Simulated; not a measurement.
# NaTlS2: how the settings move a single-point run

How sensitive is a single-point run of NaTlS2 to its settings? A reference run comes first, then six runs with altered input. The cell is built on a prototype (ordering on zincblende) and needn't be the phase found in nature.

Method: reference: DFT, PBEsol, plane waves, PAW.

1 further run of the same task is left out (for a known fault of the program).

**1. The system as given**

The structure is trigonal, space group R3m (No. 160). The conventional cell has a = 4.219 Å, b = 4.219 Å, c = 22.110 Å, α = 90.00°, β = 90.00°, γ = 120.00°. Na (site symmetry 3m) is surrounded by 4 S at 2.63 to 2.85 Å. Tl (site symmetry 3m) is surrounded by 4 S at 2.39 to 2.69 Å. S (site symmetry 3m) has 1 Tl at 2.39 Å and 3 Na at 2.63 Å as nearest neighbours. Around S (site symmetry 3m) lie 3 Tl at 2.69 Å and 1 Na at 2.85 Å.

Structure file:

```
Na Tl S
1.0
     2.10962    1.21799    7.36985
    -2.10962    1.21799    7.36985
     0.00000   -2.43598    7.36985
Na Tl S
1 1 2
Direct
  0.00340 0.00340 0.00340
  0.48998 0.48998 0.48998
  0.38191 0.38191 0.38191
  0.87471 0.87471 0.87471
```

**2. Reference**

The input, input.yaml:

```yaml
crystal:
  lattice:
    - [2.109621625, 1.2179906131, 7.3698459971]
    - [-2.109621625, 1.2179906131, 7.3698459971]
    - [0.0, -2.4359812262, 7.3698459971]
  atoms:
    - { symbol: Na, position: [1.0034003995, 0.0034003995, 0.0034003995] }
    - { symbol: Tl, position: [0.4899771004, 0.4899771004, 0.4899771004] }
    - { symbol: S, position: [0.3819097442, 0.3819097442, 0.3819097442] }
    - { symbol: S, position: [0.8747127559, 0.8747127559, 0.8747127559] }
kpoints:
  mp_grid: { grid: [6, 6, 6] }
hamiltonian:
  xc: pbesol
scf:
  occupations: { method: fermi_dirac, width: 0.02 }
  n_extra_bands: 5
output:
  forces: true
  stress: true
  eigenvalues: true
```

Run with:

```
dft run input.yaml --threads 4 --pin off --max-ram 3686MiB --backend cpu --events-out ev --progress --plain --runs-dir out
```

Excerpt of the output:

```text
[...]
Basis set: ecut = 420 eV, 2197 PW (Γ), FFT grids on a1−a3, a2−a3, a3, exchange–correlation on 60×60×108 points (8 copies of the dense FFT grid, shifted against one another)
[...]
k-points: 32 of 216 (time reversal used)
[...]
SCF iter   1: F=—  HF=-14543.105528 eV  |F-HF|=—  |Δ(HF+E_count)|=         —  Δρ=3.90e-3  dr2=3.80e-2  ethr=1.77e-3  ⟨swp⟩=6.7  Hψ=3815  notcnv=0
preconditioner: auto → LDOS  [metal: Δε(μ)=0.036 eV  Ē_g=11.614 eV  σ=0.020 eV  W_gap=0.41  n_scr=28 (ndim 8)  ℏωp=17.8 eV  f_vac=0.116  D(μ)=0.94/eV (n_scr^D=2)  β→1.0]
SCF iter   2: F=—  HF=-14543.103762 eV  |F-HF|=—  |Δ(HF+E_count)|=   1.77e-3  Δρ=3.42e-3  dr2=3.32e-2  ethr=1.12e-4  ⟨swp⟩=3.0  Hψ=1635  notcnv=0  defer=28
[...]
SCF iter   6: F=—  HF=-14543.095055 eV  |F-HF|=—  |Δ(HF+E_count)|=   4.20e-6  Δρ=3.20e-5  dr2=1.24e-6  ethr=2.18e-8  ⟨swp⟩=2.0  Hψ=1063  notcnv=0  defer=28
SCF iter   7: F=-14543.095056 eV  HF=-14543.095055 eV  |F-HF|=6.10e-8  |Δ(HF+E_count)|=   2.64e-7  Δρ=6.54e-6  dr2=2.81e-8  ethr=2.94e-10  ⟨swp⟩=7.3  Hψ=3480  notcnv=0
[...]
SCF converged after 7 iterations
Free energy (F): -14543.095056 eV
[...]
E sigma→0 (E₀):  -14543.094258 eV
[...]
Fermi energy:    3.459646 eV
[...]
  P = ⅓ Tr σ = -0.4140 GPa (-4.140 kbar)
[...]
```

Run time: 2.3 s. Hardware: 4 threads of Arm Neoverse V1, shared host; peak memory 0.39 GiB.

**3. Changing settings: mp_grid.grid [2, 2, 2]**

Edit input.yaml of step 2 so:

```diff
@@ -11,3 +11,3 @@
 kpoints:
-  mp_grid: { grid: [6, 6, 6] }
+  mp_grid: { grid: [2, 2, 2] }
 hamiltonian:
```

Run with:

```
dft run input.yaml --threads 4 --pin off --max-ram 3686MiB --backend cpu --events-out ev --progress --plain --runs-dir out
```

Log, shortened:

```text
Warning: RAYON_NUM_THREADS=4 ignored (pool sized by the plan → 4); use --threads N
[...]
scf.n_extra_bands = 5 over 17 filled bands (N_el = 34.0): the run solves 22 bands
[...]
Pseudopotentials: kind: paw
Pseudopotential: Na, paw, valence charge 9, recommended cutoff 420 eV (normal), Na.paw
Pseudopotential: Tl, paw, valence charge 13, recommended cutoff 420 eV (normal), Tl.paw
Pseudopotential: S, paw, valence charge 6, recommended cutoff 420 eV (normal), S.paw
Functional definition: PBEsol
[...]
Crystal: 4 atoms, lattice volume = 113.621 Å³
Basis set: ecut = 420 eV, 2197 PW (Γ), FFT grids on a1−a3, a2−a3, a3, exchange–correlation on 60×60×108 points (8 copies of the dense FFT grid, shifted against one another)
Bands: 22, of which v1, the nominal top of the filled ones, is band 17 counted from 1 (16 counted from 0)
Symmetry: 6 space group operations
Space group: R3m (ITA 160), of the structure as read, at distance tolerance 4.8e-5 Å
k-points: 4 of 8
[...]
SCF iter   1: F=—  HF=-14542.459618 eV  |F-HF|=—  |Δ(HF+E_count)|=         —  Δρ=6.95e-3  dr2=2.32e-1  ethr=1.77e-3  ⟨swp⟩=7.5  Hψ=479  notcnv=0
[...]
SCF iter  10: F=-14542.417745 eV  HF=-14542.417745 eV  |F-HF|=2.14e-8  |Δ(HF+E_count)|=   4.07e-7  Δρ=6.03e-6  dr2=5.96e-8  ethr=2.94e-10  ⟨swp⟩=6.5  Hψ=392  notcnv=0
[...]
SCF converged after 10 iterations
Free energy (F): -14542.417745 eV
[...]
E sigma→0 (E₀):  -14542.412014 eV
Entropy (-TS):   -0.011461 eV (-2.865 meV/atom)
Fermi energy:    3.313132 eV
[...]
--- Forces (eV/Å), atoms counted from 1 ---
  atom   1  Na     0.00000000     0.00000000    -0.11003521
  atom   2  Tl    -0.00000000    -0.00000000     0.43233526
  atom   3  S      0.00000000     0.00000000    -0.25155433
  atom   4  S     -0.00000000    -0.00000000    -0.07078532
[...]
--- Stress (GPa, compression-positive) ---
        1.661614       0.000000       0.000000
        0.000000       1.661614       0.000000
        0.000000       0.000000       0.687598
  P = ⅓ Tr σ = 1.3369 GPa (13.369 kbar)
--- Band table (eV) ---
  k-point 0: bands = ["-46.5725", "-18.6697", "-18.6668", "-18.6668", "-8.8469", "-8.6782", "-7.4720", "-7.4720", "-7.3276", "-7.3276", "-6.5409", "-1.6206", "2.3644", "2.3644", "2.5978", "3.2924", "3.2924", "3.2997", "7.6207", "8.8066", "8.8066", "9.9606"]
[...]
```

Wall time 0.65 s (4 threads of Arm Neoverse V1, shared host); peak memory 0.35 GiB.

Changing the k-point mesh moves the energy by +169.3 meV/atom, and the pressure goes from -0.4 to 1.3 GPa and the largest force goes from 0.12 to 0.43 eV/Å. Sampling errors of the energy have no fixed sign. Cost: 10 SCF cycles against 7, 0.65 s against 2.3 s.

**4. Variant: mixing.ndim 30**

Edit input.yaml of step 2 so:

```diff
@@ -17,2 +17,4 @@
   n_extra_bands: 5
+  mixing: { ndim: 30 }
+  max_iter: 96
 output:
```

Run with:

```
dft run input.yaml --threads 4 --pin off --max-ram 3686MiB --backend cpu --events-out ev --progress --plain --runs-dir out
```

Log, shortened:

```text
Warning: RAYON_NUM_THREADS=4 ignored (pool sized by the plan → 4); use --threads N
[...]
scf.n_extra_bands = 5 over 17 filled bands (N_el = 34.0): the run solves 22 bands
[...]
[... 5 set-up lines as earlier in the session ...]
[...]
Crystal: 4 atoms, lattice volume = 113.621 Å³
Basis set: ecut = 420 eV, 2197 PW (Γ), FFT grids on a1−a3, a2−a3, a3, exchange–correlation on 60×60×108 points (8 copies of the dense FFT grid, shifted against one another)
Bands: 22, of which v1, the nominal top of the filled ones, is band 17 counted from 1 (16 counted from 0)
[... 1 set-up line as earlier in the session ...]
[...]
SCF iter   1: F=—  HF=-14543.105528 eV  |F-HF|=—  |Δ(HF+E_count)|=         —  Δρ=3.90e-3  dr2=3.80e-2  ethr=1.77e-3  ⟨swp⟩=6.7  Hψ=3815  notcnv=0
[...]
SCF iter   7: F=-14543.095056 eV  HF=-14543.095055 eV  |F-HF|=6.10e-8  |Δ(HF+E_count)|=   2.64e-7  Δρ=6.54e-6  dr2=2.81e-8  ethr=2.94e-10  ⟨swp⟩=7.3  Hψ=3480  notcnv=0
[...]
SCF converged after 7 iterations
Free energy (F): -14543.095056 eV
[...]
E sigma→0 (E₀):  -14543.094258 eV
Entropy (-TS):   -0.001594 eV (-0.399 meV/atom)
Fermi energy:    3.459646 eV
[...]
--- Forces (eV/Å), atoms counted from 1 ---
  atom   1  Na     0.00000000     0.00000000     0.01482497
  atom   2  Tl     0.00000000    -0.00000000     0.09377077
  atom   3  S      0.00000000    -0.00000000     0.00662402
  atom   4  S      0.00000000    -0.00000000    -0.11515087
[...]
--- Stress (GPa, compression-positive) ---
       -0.495833       0.000000       0.000000
        0.000000      -0.495833       0.000000
        0.000000       0.000000      -0.250226
  P = ⅓ Tr σ = -0.4140 GPa (-4.140 kbar)
--- Band table (eV; the first three rows and the last of 32) ---
[... band rows left out ...]
[...]
```

It took 2.3 s on 4 threads of Arm Neoverse V1, shared host; peak memory 0.39 GiB.

Energy and cycle count are those of the reference, so the change (mixing) left the result and the number of cycles as they were.

**5. Changing settings: xc_grid 3**

Edit input.yaml of step 2 so:

```diff
@@ -21 +21,3 @@
   eigenvalues: true
+basis:
+  xc_grid: 3
```

Run with:

```
dft run input.yaml --threads 4 --pin off --max-ram 3686MiB --backend cpu --events-out ev --progress --plain --runs-dir out
```

Log, shortened:

```text
Warning: RAYON_NUM_THREADS=4 ignored (pool sized by the plan → 4); use --threads N
[...]
scf.n_extra_bands = 5 over 17 filled bands (N_el = 34.0): the run solves 22 bands
[...]
[... 5 set-up lines as earlier in the session ...]
[...]
Crystal: 4 atoms, lattice volume = 113.621 Å³
Basis set: ecut = 420 eV, 2197 PW (Γ), FFT grids on a1−a3, a2−a3, a3, exchange–correlation on 90×90×162 points (27 copies of the dense FFT grid, shifted against one another)
Bands: 22, of which v1, the nominal top of the filled ones, is band 17 counted from 1 (16 counted from 0)
[... 1 set-up line as earlier in the session ...]
[...]
SCF iter   1: F=—  HF=-14543.105570 eV  |F-HF|=—  |Δ(HF+E_count)|=         —  Δρ=3.90e-3  dr2=3.80e-2  ethr=1.77e-3  ⟨swp⟩=6.7  Hψ=3815  notcnv=0
[...]
SCF iter   7: F=-14543.095058 eV  HF=-14543.095058 eV  |F-HF|=6.10e-8  |Δ(HF+E_count)|=   2.73e-7  Δρ=6.49e-6  dr2=2.76e-8  ethr=2.94e-10  ⟨swp⟩=7.3  Hψ=3479  notcnv=0
[...]
SCF converged after 7 iterations
Free energy (F): -14543.095058 eV
[...]
E sigma→0 (E₀):  -14543.094261 eV
Entropy (-TS):   -0.001594 eV (-0.399 meV/atom)
Fermi energy:    3.459647 eV
[...]
--- Forces (eV/Å), atoms counted from 1 ---
  atom   1  Na     0.00000000     0.00000000     0.01482159
  atom   2  Tl     0.00000000    -0.00000000     0.09376864
  atom   3  S     -0.00000000    -0.00000000     0.00662883
  atom   4  S      0.00000000    -0.00000000    -0.11514652
[...]
--- Stress (GPa, compression-positive) ---
       -0.495819       0.000000       0.000000
        0.000000      -0.495819       0.000000
        0.000000       0.000000      -0.250235
  P = ⅓ Tr σ = -0.4140 GPa (-4.140 kbar)
--- Band table (eV; the first three rows and the last of 32) ---
[... band rows left out ...]
[...]
```

Wall time 2.4 s (4 threads of Arm Neoverse V1, shared host); peak memory 0.42 GiB.

Changing the numerical grids hardly moves the energy: 0.0 meV/atom.

**6. Changing settings: occupations.method methfessel_paxton, occupations.width 0.001**

Edit input.yaml of step 2 so:

```diff
@@ -15,3 +15,3 @@
 scf:
-  occupations: { method: fermi_dirac, width: 0.02 }
+  occupations: { method: methfessel_paxton, width: 0.001 }
   n_extra_bands: 5
```

Run with:

```
dft run input.yaml --threads 4 --pin off --max-ram 3686MiB --backend cpu --events-out ev --progress --plain --runs-dir out
```

Log, shortened:

```text
Warning: RAYON_NUM_THREADS=4 ignored (pool sized by the plan → 4); use --threads N
[...]
scf.n_extra_bands = 5 over 17 filled bands (N_el = 34.0): the run solves 22 bands
[...]
[... 5 set-up lines as earlier in the session ...]
[...]
Crystal: 4 atoms, lattice volume = 113.621 Å³
Basis set: ecut = 420 eV, 2197 PW (Γ), FFT grids on a1−a3, a2−a3, a3, exchange–correlation on 60×60×108 points (8 copies of the dense FFT grid, shifted against one another)
Bands: 22, of which v1, the nominal top of the filled ones, is band 17 counted from 1 (16 counted from 0)
[... 1 set-up line as earlier in the session ...]
[...]
SCF converged after 12 iterations
Stability not checked: this state was not tested for a lower state beside it, because cold or Methfessel-Paxton smearing, or corrected tetrahedra, fill the levels in a way that the test cannot read (fill_not_monotonic; see scf.lower_state_search)
Free energy (F): -14543.093953 eV
[...]
E sigma→0 (E₀):  -14543.093953 eV
Entropy (-TS):   -0.000004 eV (-0.001 meV/atom)
Fermi energy:    3.437620 eV
[...]
--- Forces (eV/Å), atoms counted from 1 ---
  atom   1  Na     0.00000000     0.00000000     0.01426637
  atom   2  Tl     0.00000000    -0.00000000     0.09534849
  atom   3  S      0.00000000    -0.00000000     0.00579397
  atom   4  S      0.00000000    -0.00000000    -0.11542050
[...]
--- Stress (GPa, compression-positive) ---
       -0.496404       0.000000       0.000000
        0.000000      -0.496404       0.000000
        0.000000       0.000000      -0.249200
  P = ⅓ Tr σ = -0.4140 GPa (-4.140 kbar)
--- Band table (eV; the first three rows and the last of 32) ---
[... band rows left out ...]
[...]
```

Run time: 3.1 s. Hardware: 4 threads of Arm Neoverse V1, shared host; peak memory 0.39 GiB.

Changing the smearing hardly moves the energy: +0.1 meV/atom. Cost: 12 SCF cycles against 7.

**7. Variant: occupations.method cold, occupations.width 0.001**

Edit input.yaml of step 2 so:

```diff
@@ -15,3 +15,3 @@
 scf:
-  occupations: { method: fermi_dirac, width: 0.02 }
+  occupations: { method: cold, width: 0.001 }
   n_extra_bands: 5
```

Run with:

```
dft run input.yaml --threads 4 --pin off --max-ram 3686MiB --backend cpu --events-out ev --progress --plain --runs-dir out
```

Log, shortened:

```text
Warning: RAYON_NUM_THREADS=4 ignored (pool sized by the plan → 4); use --threads N
[...]
scf.n_extra_bands = 5 over 17 filled bands (N_el = 34.0): the run solves 22 bands
[...]
[... 5 set-up lines as earlier in the session ...]
[...]
Crystal: 4 atoms, lattice volume = 113.621 Å³
Basis set: ecut = 420 eV, 2197 PW (Γ), FFT grids on a1−a3, a2−a3, a3, exchange–correlation on 60×60×108 points (8 copies of the dense FFT grid, shifted against one another)
Bands: 22, of which v1, the nominal top of the filled ones, is band 17 counted from 1 (16 counted from 0)
[... 1 set-up line as earlier in the session ...]
[...]
SCF converged after 14 iterations
Stability not checked: this state was not tested for a lower state beside it, because cold or Methfessel-Paxton smearing, or corrected tetrahedra, fill the levels in a way that the test cannot read (fill_not_monotonic; see scf.lower_state_search)
Free energy (F): -14543.093953 eV
[...]
E sigma→0 (E₀):  -14543.093952 eV
Entropy (-TS):   -0.000003 eV (-0.001 meV/atom)
Fermi energy:    3.437734 eV
[...]
--- Forces (eV/Å), atoms counted from 1 ---
  atom   1  Na     0.00000000     0.00000000     0.01427356
  atom   2  Tl     0.00000000    -0.00000000     0.09537888
  atom   3  S      0.00000000    -0.00000000     0.00581249
  atom   4  S      0.00000000    -0.00000000    -0.11541799
[...]
--- Stress (GPa, compression-positive) ---
       -0.496411       0.000000       0.000000
        0.000000      -0.496411       0.000000
        0.000000       0.000000      -0.249186
  P = ⅓ Tr σ = -0.4140 GPa (-4.140 kbar)
--- Band table (eV; the first three rows and the last of 32) ---
[... band rows left out ...]
[...]
```

Wall time 3.3 s (4 threads of Arm Neoverse V1, shared host); peak memory 0.39 GiB.

Changing the smearing leaves the energy as it was (+0.1 meV/atom). Cost: 14 SCF cycles against 7, 3.3 s against 2.3 s.

**8. Changed: occupations.method gaussian, occupations.width 0.001**

Edit input.yaml of step 2 so:

```diff
@@ -15,3 +15,3 @@
 scf:
-  occupations: { method: fermi_dirac, width: 0.02 }
+  occupations: { method: gaussian, width: 0.001 }
   n_extra_bands: 5
```

Run with:

```
dft run input.yaml --threads 4 --pin off --max-ram 3686MiB --backend cpu --events-out ev --progress --plain --runs-dir out
```

Log, shortened:

```text
Warning: RAYON_NUM_THREADS=4 ignored (pool sized by the plan → 4); use --threads N
[...]
scf.n_extra_bands = 5 over 17 filled bands (N_el = 34.0): the run solves 22 bands
[...]
[... 5 set-up lines as earlier in the session ...]
[...]
Crystal: 4 atoms, lattice volume = 113.621 Å³
Basis set: ecut = 420 eV, 2197 PW (Γ), FFT grids on a1−a3, a2−a3, a3, exchange–correlation on 60×60×108 points (8 copies of the dense FFT grid, shifted against one another)
Bands: 22, of which v1, the nominal top of the filled ones, is band 17 counted from 1 (16 counted from 0)
[... 1 set-up line as earlier in the session ...]
[...]
SCF iter   1: F=—  HF=-14543.104749 eV  |F-HF|=—  |Δ(HF+E_count)|=         —  Δρ=3.97e-3  dr2=4.13e-2  ethr=1.77e-3  ⟨swp⟩=6.8  Hψ=3827  notcnv=0
[...]
SCF iter  11: F=-14543.093958 eV  HF=-14543.093958 eV  |F-HF|=4.11e-8  |Δ(HF+E_count)|=   4.72e-8  Δρ=6.99e-6  dr2=9.03e-8  ethr=2.94e-10  ⟨swp⟩=7.7  Hψ=3180  notcnv=0
[...]
SCF converged after 11 iterations
Free energy (F): -14543.093958 eV
[...]
E sigma→0 (E₀):  -14543.093954 eV
Entropy (-TS):   -0.000008 eV (-0.002 meV/atom)
Fermi energy:    3.437543 eV
[...]
--- Forces (eV/Å), atoms counted from 1 ---
  atom   1  Na     0.00000000     0.00000000     0.01433340
  atom   2  Tl     0.00000000    -0.00000000     0.09533931
  atom   3  S     -0.00000000    -0.00000000     0.00593493
  atom   4  S      0.00000000    -0.00000000    -0.11549469
[...]
--- Stress (GPa, compression-positive) ---
       -0.496475       0.000000       0.000000
        0.000000      -0.496475       0.000000
        0.000000       0.000000      -0.249483
  P = ⅓ Tr σ = -0.4141 GPa (-4.141 kbar)
--- Band table (eV; the first three rows and the last of 32) ---
[... band rows left out ...]
[...]
```

It took 3 s on 4 threads of Arm Neoverse V1, shared host; peak memory 0.39 GiB.

Changing the smearing leaves the energy as it was (+0.1 meV/atom). Cost: 11 SCF cycles against 7.

**9. Side by side**

| run | ending | energy change | pressure (GPa) | gap (eV) | force (eV/Å) | cycles | time |
| --- | --- | --- | --- | --- | --- | --- | --- |
| reference | converged | 0 | -0.4 | 0.00 | 0.12 | 7 | 2.3 s |
| 1: mp_grid.grid [2, 2, 2] | converged | +169.3 meV/atom | 1.3 | 0.01 | 0.43 | 10 | 0.65 s |
| 2: mixing.ndim 30 | converged | 0.0 meV/atom | -0.4 | 0.00 | 0.12 | 7 | 2.3 s |
| 3: xc_grid 3 | converged | 0.0 meV/atom | -0.4 | 0.00 | 0.12 | 7 | 2.4 s |
| 4: occupations.method methfessel_paxton, occupations.width 0.001 | converged | +0.1 meV/atom (σ→0) | -0.4 | 0.00 | 0.12 | 12 | 3.1 s |
| 5: occupations.method cold, occupations.width 0.001 | converged | +0.1 meV/atom (σ→0) | -0.4 | 0.00 | 0.12 | 14 | 3.3 s |
| 6: occupations.method gaussian, occupations.width 0.001 | converged | +0.1 meV/atom (σ→0) | -0.4 | 0.00 | 0.12 | 11 | 3 s |

Residual by cycle in the longest SCF loop of each run; runs are numbered as in the table. The quantity is the density residual dr2, in eV.

| cycle | reference | run 1 | run 2 | run 3 | run 4 | run 5 | run 6 |
| --- | --- | --- | --- | --- | --- | --- | --- |
| 1 | 0.038 | 0.232 | 0.038 | 0.038 | 0.0413 | 0.0413 | 0.0413 |
| 2 | 0.0332 | 0.0569 | 0.0332 | 0.0332 | 0.0145 | 0.0123 | 0.00756 |
| 3 | 0.00251 | 0.00559 | 0.00251 | 0.00252 | 0.00274 | 0.00518 | 0.00271 |
| 5 | 7.4e-6 | 0.00452 | 7.4e-6 | 7.4e-6 | 2.0e-4 | 0.00128 | 4.1e-4 |
| 6 | 1.2e-6 | 0.00127 | 1.2e-6 | 1.2e-6 | 5.8e-5 | 6.9e-4 | 7.2e-5 |
| 7 | 2.8e-8 | 1.3e-5 | 2.8e-8 | 2.8e-8 | 1.3e-5 | 3.6e-4 | 5.1e-6 |
| 8 | - | 6.4e-6 | - | - | 9.5e-6 | 1.8e-4 | 1.4e-6 |
| 9 | - | 6.2e-6 | - | - | 4.4e-6 | 1.1e-4 | 9.6e-7 |
| 10 | - | 6.0e-8 | - | - | 2.0e-6 | 4.7e-5 | 3.3e-7 |
| 12 | - | - | - | - | 2.6e-8 | 6.2e-7 | - |
| 13 | - | - | - | - | - | 1.2e-7 | - |
| 14 | - | - | - | - | - | 1.7e-8 | - |

Of the variants the dearest is «occupations.method cold, occupations.width 0.001» (3.3 s), the cheapest «mp_grid.grid [2, 2, 2]» (0.65 s), on a shared host.
